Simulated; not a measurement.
# KTaO2: from a guess to a relaxed structure

The task: take a trial cell of KTaO2 to zero force and stress.

Program: an electronic-structure code. Level of theory: DFT PBE, scalar-relativistic, plane waves, PAW. These are calculated values, not measurements.

### Step 1. The structure to begin with

The structure is hexagonal, space group P6_3/mmc (No. 194). The conventional cell has a = 3.244 Å, b = 3.244 Å, c = 13.400 Å, α = 90.00°, β = 90.00°, γ = 120.00°. Around K (site symmetry -3m) lie 6 O at 2.65 Å. Ta (site symmetry -6m2) has 6 O at 2.38 Å as nearest neighbours. O (site symmetry 3m) is surrounded by 3 Ta at 2.38 Å and 3 K at 2.65 Å.

Structure file:

```cif
data_structure
_symmetry_space_group_name_H-M 'P6_3/mmc'
_symmetry_Int_Tables_number 194
_cell_length_a 3.2436
_cell_length_b 3.2436
_cell_length_c 13.4002
_cell_angle_alpha 90.000
_cell_angle_beta 90.000
_cell_angle_gamma 120.000
_cell_volume 122.09
loop_
_atom_site_label
_atom_site_type_symbol
_atom_site_symmetry_multiplicity
_atom_site_Wyckoff_symbol
_atom_site_fract_x
_atom_site_fract_y
_atom_site_fract_z
_atom_site_occupancy
K1 K 2 a 0.00000 0.00000 0.00000 1
Ta1 Ta 2 b 0.00000 0.00000 0.25000 1
O1 O 4 f 0.33333 0.66667 0.13980 1
```

The cell is invented: species swapped into a database cell of NaNbS2 (P6_3/mmc, No. 194), with K on the Na sites, Ta on the Nb sites and O on the S sites. The dimensions are guesses.

### Step 2. Probe: one point on a coarse mesh

input.yaml

```yaml
crystal:
  lattice:
    - [3.24360853, 0.0, 0.0]
    - [-1.62180427, 2.80904739, 0.0]
    - [0.0, 0.0, 13.40015986]
  atoms:
    - { symbol: K, position: [0.0, 0.0, 0.0] }
    - { symbol: K, position: [0.0, 0.0, 0.5] }
    - { symbol: Ta, position: [0.0, 0.0, 0.25] }
    - { symbol: Ta, position: [0.0, 0.0, 0.75] }
    - { symbol: O, position: [0.33333333, 0.66666667, 0.13980374] }
    - { symbol: O, position: [0.33333333, 0.66666667, 0.36019626] }
    - { symbol: O, position: [0.66666667, 0.33333333, 0.63980374] }
    - { symbol: O, position: [0.66666667, 0.33333333, 0.86019626] }
basis:
  ecutwfc: 420
kpoints:
  mp_grid: { grid: [6, 6, 2] }
hamiltonian:
  xc: pbe
scf:
  occupations: { method: gaussian, width: 0.1 }
  lower_state_search: "off"
output:
  forces: true
  stress: true
  eigenvalues: true
```

The run is started by

```console
dft run input.yaml --threads 1 --pin off --max-ram 2560MiB --backend cpu --events-out ev --progress --plain --runs-dir out
```

Log, cut to the lines that bear on the results:

```text
[...]
SCF converged after 7 iterations
Free energy (F): -25213.301132 eV
[...]
E sigma→0 (E₀):  -25213.301132 eV
Fermi energy:    11.029203 eV
[...]
--- Forces (eV/Å), atoms counted from 1 ---
  atom   1  K      0.00000000     0.00000000     0.00000000
  atom   2  K     -0.00000000     0.00000000     0.00000000
  atom   3  Ta    -0.00000000    -0.00000000     0.00000000
  atom   4  Ta     0.00000000     0.00000000     0.00000000
  atom   5  O     -0.00000000    -0.00000000     2.86124624
  atom   6  O     -0.00000000    -0.00000000    -2.86124624
  atom   7  O      0.00000000     0.00000000     2.86124624
  atom   8  O      0.00000000     0.00000000    -2.86124624
[...]
--- Stress (GPa, compression-positive) ---
      -24.137557      -0.000000       0.000000
        0.000000     -24.137557       0.000000
        0.000000       0.000000     -17.124498
  P = ⅓ Tr σ = -21.7999 GPa (-217.999 kbar)
--- Band table (eV; the first three rows and the last of 14) ---
[...]
```

It took 9.1 s on 1 thread of Intel Xeon at 2.50GHz (Skylake/Cascade Lake), shared host; peak memory 0.41 GiB.

From the probe: pressure -21.8 GPa, largest force 2.86 eV/Å, gap on this mesh 0.81 eV. A cheap, loose relaxation comes first.

### Step 3. Coarse relaxation

input.yaml, as its differences from that of step 2:

```diff
@@ -27 +27,6 @@
   eigenvalues: true
+relax:
+  adjacent_minimum: "off"
+  f_tol: 0.04
+  max_steps: 70
+  cell: { stress_tol: 0.4 }
```

The run is started by

```console
dft run input.yaml --threads 1 --pin off --max-ram 2560MiB --backend cpu --events-out ev --progress --plain --runs-dir out
```

Log:

```text
Warning: RAYON_NUM_THREADS=1 ignored (pool sized by the plan → 1); use --threads N
Engine: dft, x86_64-unknown-linux-gnu
Pseudopotentials: kind: paw
Pseudopotential: K, paw, valence charge 9, recommended cutoff 420 eV (normal), K.paw
Pseudopotential: Ta, paw, valence charge 13, recommended cutoff 420 eV (normal), Ta.paw
Pseudopotential: O, paw, valence charge 6, recommended cutoff 420 eV (normal), O.paw
Functional definition: PBE
  parameter kappa = 0.804
  parameter beta = 0.06672455060314922
  exchange = pbe_x(kappa = kappa, mu = beta*pi^2/3)
  correlation = pbe_c(beta = beta)
Crystal: 8 atoms, lattice volume = 122.095 Å³
Basis set: ecut = 420 eV, 2433 PW (Γ), exchange–correlation on 48×48×180 points (8 copies of the dense FFT grid, shifted against one another)
Bands: 42, of which v1, the nominal top of the filled ones, is band 34 counted from 1 (33 counted from 0)
Symmetry: 24 space group operations
Space group: P63/mmc (ITA 194), of the structure as read, at distance tolerance 5.0e-5 Å
k-points: 14 of 72
Non-local potential: K, projectors of the file, l = 0: 3, l = 1: 2, l = 2: 2
Non-local potential: Ta, projectors of the file, l = 0: 3, l = 1: 2, l = 2: 2, l = 3: 1
Non-local potential: O, projectors of the file, l = 0: 2, l = 1: 2, l = 2: 1
PAW form: soft (Blöchl's): semilocal exchange-correlation on the pseudo side does not see the compensation charge
PAW one-centre angular grid: K, 110 points (default); XC on 64 Gauss nodes
PAW one-centre angular grid: Ta, 590 points (default); XC on 64 Gauss nodes
PAW one-centre angular grid: O, 110 points (default); XC on 64 Gauss nodes
Initial density: superposition of atomic densities (neutral atoms: chi_scale 0, normalization atom), corrected by the library's trained network
Initial wavefunctions: pseudopotential atomic-orbital guess
Functional: x = pbe(κ = 0.804, μ = 0.2195149727645171), c = pbe(β = 0.06672455060314922)
SCF iter   1: F=—  HF=-25213.319999 eV  |F-HF|=—  |Δ(HF+E_count)|=         —  Δρ=8.05e-3  dr2=1.22e-1  ethr=1.77e-3  ⟨swp⟩=5.7  Hψ=2356  notcnv=0
preconditioner: auto → Resta (q_TF=auto, 2.475 Å⁻¹)  ε∞=5.3  [insulator: Δε(μ)=0.862 eV  Ē_g=11.263 eV  σ=0.100 eV  W_gap=1.00  n_scr=40 (ndim 8)  ℏωp=23.3 eV  f_vac=0.028  D(μ)=0.00/eV (n_scr^D=0)  ε∞_Penn≈5.3]
SCF iter   2: F=—  HF=-25213.305437 eV  |F-HF|=—  |Δ(HF+E_count)|=   1.46e-2  Δρ=5.11e-3  dr2=2.70e-2  ethr=1.80e-4  ⟨swp⟩=2.0  Hψ=904  notcnv=0  defer=23
SCF iter   3: F=—  HF=-25213.301828 eV  |F-HF|=—  |Δ(HF+E_count)|=   3.61e-3  Δρ=2.07e-3  dr2=7.40e-3  ethr=3.97e-5  ⟨swp⟩=2.0  Hψ=833  notcnv=0  defer=23
SCF iter   4: F=—  HF=-25213.301262 eV  |F-HF|=—  |Δ(HF+E_count)|=   5.66e-4  Δρ=9.16e-4  dr2=1.50e-3  ethr=1.09e-5  ⟨swp⟩=1.2  Hψ=579  notcnv=0  defer=23
SCF iter   5: F=—  HF=-25213.301138 eV  |F-HF|=—  |Δ(HF+E_count)|=   1.24e-4  Δρ=1.93e-4  dr2=6.92e-5  ethr=2.21e-6  ⟨swp⟩=2.4  Hψ=824  notcnv=0  defer=23
SCF iter   6: F=—  HF=-25213.301131 eV  |F-HF|=—  |Δ(HF+E_count)|=   6.87e-6  Δρ=2.86e-5  dr2=1.75e-6  ethr=1.02e-7  ⟨swp⟩=2.9  Hψ=1003  notcnv=0  defer=21
SCF iter   7: F=-25213.301132 eV  HF=-25213.301132 eV  |F-HF|=2.80e-9  |Δ(HF+E_count)|=   2.65e-7  Δρ=5.90e-6  dr2=5.77e-8  ethr=1.47e-10  ⟨swp⟩=7.5  Hψ=2915  notcnv=0
SCF 1 converged in 7 iterations: F = -25213.301132 eV  dr2 = 5.77e-8
relax step   1: F+E_penalty+E_count = -25213.30113151 eV  Δ(F+E_penalty+E_count) = +0.000e0 eV  max|allowed force component| = 2.861e0 eV/Å  Δτ_max = 0.0000 Å  P = -21.800 GPa  Ω = 122.095 Å³  (7 SCF iters, dr2 threshold 1.00e-7 eV, accepted)
Crystal: 8 atoms, lattice volume = 108.177 Å³
Basis set: ecut = 420 eV, 2083 PW (Γ), exchange–correlation on 48×48×180 points (8 copies of the dense FFT grid, shifted against one another)
Initial density: handed on by an earlier stage of this run
Initial wavefunctions: those handed on with the density
iter 1 solved again at ethr=3.47e-4 eV; its pass at ethr=3.10e-3 eV (dr2=2.36e-1 eV) is discarded
SCF iter   1: F=—  HF=-25215.867674 eV  |F-HF|=—  |Δ(HF+E_count)|=         —  Δρ=2.05e-2  dr2=2.35e-1  ethr=3.47e-4  ⟨swp⟩=1.0  Hψ=3077  notcnv=0
preconditioner: auto → Resta (q_TF=auto, 2.525 Å⁻¹)  ε∞=4.6  [insulator: Δε(μ)=0.621 eV  Ē_g=12.974 eV  σ=0.100 eV  W_gap=1.00  n_scr=28 (ndim 8)  ℏωp=24.7 eV  f_vac=0.015  D(μ)=0.00/eV (n_scr^D=0)  ε∞_Penn≈4.6]
SCF iter   2: F=—  HF=-25215.810421 eV  |F-HF|=—  |Δ(HF+E_count)|=   5.73e-2  Δρ=8.43e-3  dr2=4.95e-2  ethr=3.45e-4  ⟨swp⟩=2.0  Hψ=949  notcnv=0
SCF iter   3: F=—  HF=-25215.803550 eV  |F-HF|=—  |Δ(HF+E_count)|=   6.87e-3  Δρ=3.83e-3  dr2=1.19e-2  ethr=7.28e-5  ⟨swp⟩=2.0  Hψ=899  notcnv=0
SCF iter   4: F=—  HF=-25215.802264 eV  |F-HF|=—  |Δ(HF+E_count)|=   1.29e-3  Δρ=9.95e-4  dr2=1.08e-3  ethr=1.75e-5  ⟨swp⟩=2.0  Hψ=890  notcnv=0
SCF iter   5: F=—  HF=-25215.802494 eV  |F-HF|=—  |Δ(HF+E_count)|=   2.30e-4  Δρ=1.78e-4  dr2=2.57e-5  ethr=1.58e-6  ⟨swp⟩=2.2  Hψ=801  notcnv=0
SCF iter   6: F=—  HF=-25215.802565 eV  |F-HF|=—  |Δ(HF+E_count)|=   7.11e-5  Δρ=2.67e-5  dr2=5.35e-7  ethr=1.18e-9  ⟨swp⟩=6.7  Hψ=3014  notcnv=0
SCF iter   7: F=-25215.802566 eV  HF=-25215.802566 eV  |F-HF|=5.80e-8  |Δ(HF+E_count)|=   1.16e-6  Δρ=6.02e-6  dr2=2.95e-8  ethr=7.86e-10  ⟨swp⟩=2.6  Hψ=2109  notcnv=0
SCF 2 converged in 7 iterations: F = -25215.802566 eV  dr2 = 2.95e-8
relax step   2: F+E_penalty+E_count = -25215.80256607 eV  Δ(F+E_penalty+E_count) = -2.501e0 eV  max|allowed force component| = 1.993e-1 eV/Å  Δτ_max = 0.1510 Å  P = -5.846 GPa  Ω = 108.177 Å³  energy of the carried Pulay correction = +3.724e-2 eV  (7 SCF iters, dr2 threshold 8.00e-7 eV, accepted)
Crystal: 8 atoms, lattice volume = 100.729 Å³
Basis set: ecut = 420 eV, 1953 PW (Γ), exchange–correlation on 48×48×180 points (8 copies of the dense FFT grid, shifted against one another)
iter 1 solved again at ethr=1.61e-4 eV; its pass at ethr=3.10e-3 eV (dr2=1.09e-1 eV) is discarded
SCF iter   1: F=—  HF=-25215.786451 eV  |F-HF|=—  |Δ(HF+E_count)|=         —  Δρ=9.09e-3  dr2=1.09e-1  ethr=1.61e-4  ⟨swp⟩=1.0  Hψ=3346  notcnv=0
preconditioner: auto → Resta (q_TF=auto, 2.555 Å⁻¹)  ε∞=4.7  [insulator: Δε(μ)=1.537 eV  Ē_g=13.396 eV  σ=0.100 eV  W_gap=1.00  n_scr=28 (ndim 8)  ℏωp=25.6 eV  f_vac=0.009  D(μ)=0.00/eV (n_scr^D=0)  ε∞_Penn≈4.7]
SCF iter   2: F=—  HF=-25215.766151 eV  |F-HF|=—  |Δ(HF+E_count)|=   2.03e-2  Δρ=5.06e-3  dr2=2.60e-2  ethr=1.60e-4  ⟨swp⟩=1.6  Hψ=609  notcnv=0
SCF iter   3: F=—  HF=-25215.760713 eV  |F-HF|=—  |Δ(HF+E_count)|=   5.44e-3  Δρ=2.43e-3  dr2=5.62e-3  ethr=3.83e-5  ⟨swp⟩=2.1  Hψ=827  notcnv=0
SCF iter   4: F=—  HF=-25215.759552 eV  |F-HF|=—  |Δ(HF+E_count)|=   1.16e-3  Δρ=5.30e-4  dr2=3.39e-4  ethr=8.26e-6  ⟨swp⟩=2.0  Hψ=890  notcnv=0
SCF iter   5: F=—  HF=-25215.759437 eV  |F-HF|=—  |Δ(HF+E_count)|=   1.15e-4  Δρ=1.11e-4  dr2=2.19e-5  ethr=4.99e-7  ⟨swp⟩=2.8  Hψ=946  notcnv=0
SCF iter   6: F=-25215.759440 eV  HF=-25215.759440 eV  |F-HF|=2.89e-7  |Δ(HF+E_count)|=   3.46e-6  Δρ=2.59e-5  dr2=7.88e-7  ethr=1.18e-9  ⟨swp⟩=5.6  Hψ=2789  notcnv=0
SCF 3 converged in 6 iterations: F = -25215.759440 eV  dr2 = 7.88e-7
relax step   3: F+E_penalty+E_count = -25215.75944048 eV  Δ(F+E_penalty+E_count) = +4.313e-2 eV  max|allowed force component| = 1.645e-1 eV/Å  Δτ_max = 0.0047 Å  P = +5.604 GPa  Ω = 100.729 Å³  energy of the carried Pulay correction = +5.909e-2 eV  (6 SCF iters, dr2 threshold 8.00e-7 eV, rejected (line search))
[... 14 lines left out ...]
relax step   4: F+E_penalty+E_count = -25215.98190423 eV  Δ(F+E_penalty+E_count) = -1.793e-1 eV  max|allowed force component| = 1.539e-2 eV/Å  Δτ_max = 0.0056 Å  P = -0.726 GPa  Ω = 104.718 Å³  energy of the carried Pulay correction = +4.721e-2 eV  (8 SCF iters, accepted)
[... 9 lines left out ...]
relax step   5: F+E_penalty+E_count = -25215.98509654 eV  Δ(F+E_penalty+E_count) = -3.192e-3 eV  max|allowed force component| = 5.424e-4 eV/Å  Δτ_max = 0.0002 Å  P = -0.020 GPa  Ω = 104.262 Å³  energy of the carried Pulay correction = +4.855e-2 eV  (4 SCF iters, dr2 threshold 8.00e-7 eV, accepted)
[... 9 lines left out ...]
relax step   6: F+E_penalty+E_count = -25215.96535611 eV  Δ(F+E_penalty+E_count) = +1.974e-2 eV  max|allowed force component| = 1.122e-3 eV/Å  Δτ_max = 0.0000 Å  P = -0.416 GPa  Ω = 104.262 Å³  stress off target by 4.64e-1 GPa  SCF on the basis re-selected at this cell (its energy is not comparable with the rows above)  (5 SCF iters)
[... 9 lines left out ...]
relax step   7: F+E_penalty+E_count = -25215.96657676 eV  Δ(F+E_penalty+E_count) = -1.221e-3 eV  max|allowed force component| = 2.901e-4 eV/Å  Δτ_max = 0.0012 Å  P = -0.035 GPa  Ω = 103.986 Å³  energy of the carried Pulay correction = +8.220e-4 eV  (4 SCF iters, dr2 threshold 5.38e-7 eV, accepted)
iter 1 solved again at ethr=2.81e-7 eV; its pass at ethr=3.10e-3 eV (dr2=1.91e-4 eV) is discarded
SCF iter   1: F=—  HF=-25215.965729 eV  |F-HF|=—  |Δ(HF+E_count)|=         —  Δρ=2.39e-5  dr2=2.75e-7  ethr=2.81e-7  ⟨swp⟩=3.4  Hψ=3982  notcnv=0
preconditioner: auto → Resta (q_TF=auto, 2.542 Å⁻¹)  ε∞=4.6  [insulator: Δε(μ)=1.183 eV  Ē_g=13.296 eV  σ=0.100 eV  W_gap=1.00  n_scr=28 (ndim 8)  ℏωp=25.2 eV  f_vac=0.015  D(μ)=0.00/eV (n_scr^D=0)  ε∞_Penn≈4.6]
SCF iter   2: F=—  HF=-25215.965724 eV  |F-HF|=—  |Δ(HF+E_count)|=   5.10e-6  Δρ=1.39e-5  dr2=1.24e-7  ethr=4.05e-10  ⟨swp⟩=2.2  Hψ=945  notcnv=0
SCF iter   3: F=—  HF=-25215.965724 eV  |F-HF|=—  |Δ(HF+E_count)|=   7.45e-8  Δρ=5.13e-6  dr2=2.88e-8  ethr=1.82e-10  ⟨swp⟩=2.0  Hψ=805  notcnv=0
SCF iter   4: F=-25215.965724 eV  HF=-25215.965724 eV  |F-HF|=1.17e-9  |Δ(HF+E_count)|=   3.30e-9  Δρ=1.82e-6  dr2=2.43e-9  ethr=7.53e-12  ⟨swp⟩=4.0  Hψ=2418  notcnv=0
SCF 8 converged in 4 iterations: F = -25215.965724 eV  dr2 = 2.43e-9
relax step   8: F+E_penalty+E_count = -25215.96572445 eV  Δ(F+E_penalty+E_count) = +8.523e-4 eV  max|allowed force component| = 1.985e-4 eV/Å  Δτ_max = 0.0000 Å  P = -0.045 GPa  Ω = 103.986 Å³  stress off target by 5.56e-2 GPa  SCF on the basis re-selected at this cell (its energy is not comparable with the rows above)  (4 SCF iters)
basis re-selected at this cell: Δ(F+E_penalty+E_count) = +8.523e-4 eV, ΔP = -0.010 GPa vs the last step (what re-selecting the basis moved, of the pressure what is left beyond the Pulay correction that the steps carried, after the strain that the cell walked since its last selection, with what the two solves' SCF thresholds leave and, on support functions, any second-order correction that the steps lacked; it is no measure of the basis error at this ecutwfc). This SCF's stress stands 5.56e-2 GPa from its target on what of the cell is left free (relax.cell.stress_tol is 4.00e-1 GPa) and its largest allowed force component is 1.99e-4 eV/Å (relax.f_tol is 4.00e-2 eV/Å): within both
SCF converged after 4 iterations
Free energy (F): -25215.965724 eV
Harris-Foulkes:  -25215.965724 eV  (|F-HF|=1.17e-9)
Internal energy: -25215.965724 eV  (E = F + TS)
E sigma→0 (E₀):  -25215.965724 eV
Fermi energy:    14.734720 eV
--- Per-component energies (eV) ---
  E_band       = -368.096800
  E_kinetic    = 1948.637001
  E_local      = -3813.899312  (includes V_loc(G=0)·N_el)
  E_nonlocal   = 245.048561
  E_hartree    = 1399.739436
  E_xc         = -1006.832830
  E_vxc        = -1120.653116  (∫ρ·V_xc dr)
  E_paw        = -18989.130796  (= ΣΔE_a)
  E_vpaw       = -426.717204  (= ΣTr[D̂ρ^β])
  E_aug_tail   = 0.009920  (compensation charges beyond the density's cutoff)
  E_ewald      = -4999.537703
  E_smearing   = -0.000000  (= −TS)
  E_closure    = -0.000000  (closes the sum)
  Σ components = -25215.965724   (vs F -25215.965724, Δ=0.00e0)
--- Forces (eV/Å), atoms counted from 1 ---
  atom   1  K      0.00000000     0.00000000     0.00000000
  atom   2  K     -0.00000000    -0.00000000    -0.00000000
  atom   3  Ta    -0.00000000    -0.00000000     0.00000000
  atom   4  Ta     0.00000000     0.00000000     0.00000000
  atom   5  O      0.00000000    -0.00000000     0.00019854
  atom   6  O      0.00000000    -0.00000000    -0.00019854
  atom   7  O     -0.00000000     0.00000000     0.00019854
  atom   8  O     -0.00000000     0.00000000    -0.00019854
  max |Σ_I F_I| component: 9.25e-17 eV/Å
--- Stress (GPa, compression-positive) ---
       -0.040026      -0.000000       0.000000
        0.000000      -0.040026      -0.000000
        0.000000      -0.000000      -0.055600
  P = ⅓ Tr σ = -0.0452 GPa (-0.452 kbar)
--- Band table (eV; the first three rows and the last of 14) ---
  k-point 0: bands = ["-54.7932", "-54.7932", "-21.5408", "-21.5389", "-20.9098", "-20.9098", "-20.9098", "-20.9098", "-18.7784", "-18.7739", "-6.8066", "-6.5969", "-5.6902", "-5.3753", "-1.8174", "-1.6317", "-1.1355", "-1.1355", "-1.1352", "-1.1352", "5.9696", "6.4315", "8.7081", "8.7081", "8.7379", "8.7379", "9.1587", "9.4253", "9.4253", "9.4735", "9.4735", "9.8750", "13.4518", "14.1431", "15.3263", "15.6686", "15.8963", "16.0041", "16.0041", "16.1038", "16.1038", "16.2087"]
  k-point 1: bands = ["-54.7932", "-54.7932", "-21.5398", "-21.5398", "-20.9098", "-20.9098", "-20.9098", "-20.9098", "-18.7762", "-18.7762", "-6.7143", "-6.7143", "-5.5218", "-5.5218", "-1.7235", "-1.7235", "-1.1354", "-1.1354", "-1.1354", "-1.1354", "6.1832", "6.1832", "8.7226", "8.7226", "8.7226", "8.7226", "9.4500", "9.4500", "9.4500", "9.4500", "9.5221", "9.5221", "13.7780", "13.7780", "15.5717", "15.5717", "15.9813", "15.9813", "16.0531", "16.0531", "16.0531", "16.0531"]
  k-point 2: bands = ["-54.7792", "-54.7792", "-21.4922", "-21.4906", "-21.1326", "-21.1326", "-20.9564", "-20.9564", "-18.6649", "-18.6612", "-6.5102", "-6.3417", "-5.6656", "-5.4476", "-1.7494", "-1.7087", "-1.6973", "-1.6330", "-1.2596", "-1.2592", "6.4781", "6.7620", "7.9005", "7.9756", "8.5155", "8.8647", "8.9516", "8.9884", "9.0933", "9.1429", "9.7297", "9.8050", "13.3456", "13.4146", "15.6543", "16.1737", "16.3942", "16.4237", "16.4714", "16.6434", "16.8159", "17.1585"]
  k-point 13: bands = ["-54.7299", "-54.7299", "-21.5595", "-21.5595", "-21.4316", "-21.4316", "-21.3182", "-21.3182", "-18.2389", "-18.2389", "-5.6464", "-5.6464", "-5.4903", "-5.4903", "-2.6026", "-2.6026", "-2.5983", "-2.5983", "-1.5950", "-1.5950", "6.5934", "6.5934", "7.4823", "7.4823", "7.7333", "7.7333", "8.1061", "8.1061", "9.0745", "9.0745", "9.1036", "9.1036", "13.5645", "13.5645", "16.1135", "16.1135", "17.8217", "17.8217", "18.1612", "18.1612", "18.2102", "18.2102"]
--- Relaxed structure (6 steps of the walk, 5 accepted, 2 SCFs on fresh bases) ---
  F+E_penalty+E_count = -25215.96572445 eV   max|allowed force component| = 1.985e-4 eV/Å   (the final SCF, on the basis selected at the relaxed cell)
  cell:  # Å, volume = 103.9862 Å³
    - [3.0062519790124744, 2.6755083149516187e-9, 0.0]
    - [-1.5031259918232955, 2.6034905826642922, 0.0]
    - [0.0, 0.0, 13.286008390715768]
  atoms:
    - { symbol: K, position: [-5.445172345636106e-35, -4.7671789699105904e-35, 0.0] }
    - { symbol: K, position: [-9.523529150381441e-35, -7.481078607206202e-35, 0.49999999999999994] }
    - { symbol: Ta, position: [3.7411935996924934e-34, 2.130589764211701e-33, 0.24999999999999997] }
    - { symbol: Ta, position: [5.0664205317563915e-34, -1.8002796113832377e-33, 0.7499999999999998] }
    - { symbol: O, position: [0.3333333333333333, 0.6666666666666666, 0.15138124209612613] }
    - { symbol: O, position: [0.3333333333333333, 0.6666666666666666, 0.3486187579038738] }
    - { symbol: O, position: [0.6666666666666665, 0.3333333333333333, 0.651381242096126] }
    - { symbol: O, position: [0.6666666666666665, 0.3333333333333333, 0.8486187579038738] }
```

Run time: 74 s. Hardware: 1 thread of Intel Xeon at 2.50GHz (Skylake/Cascade Lake), shared host; peak memory 0.43 GiB.

Relaxation path:

```csv
step,E - E(step 1) (eV/cell),largest force component (eV/Å),pressure (GPa),volume (Å³)
1,0.0000,2.8612,-21.80,122.09
2,-2.5014,0.1993,-5.85,108.18
3,-2.4583,0.1645,5.60,100.73
4,-2.6808,0.0154,-0.73,104.72
5,-2.6840,0.0005,-0.02,104.26
6,-2.6642,0.0011,-0.42,104.26
7,-2.6654,0.0003,-0.03,103.99
8,-2.6646,0.0002,-0.05,103.99
```

Step 1 is the start. Steps 6, 8 each repeat the geometry before them on a plane-wave basis chosen anew, so the energy can jump there without any move. Step 3 was tried and not accepted.

|  | before | after | change |
| --- | --- | --- | --- |
| a (Å) | 3.244 | 3.006 | -7.3 % |
| b (Å) | 3.244 | 3.006 | -7.3 % |
| c (Å) | 13.400 | 13.286 | -0.9 % |
| volume (Å³/atom) | 15.26 | 13.00 | -14.8 % |
| shortest distance (Å) | 2.385 | 2.175 | -8.8 % |
| space group (0.01 Å) | P6_3/mmc | P6_3/mmc | same |

Forces and stress were held to the start's 24 operations: a distortion of lower symmetry was not tested.

(Continued in part 2 of 2.)
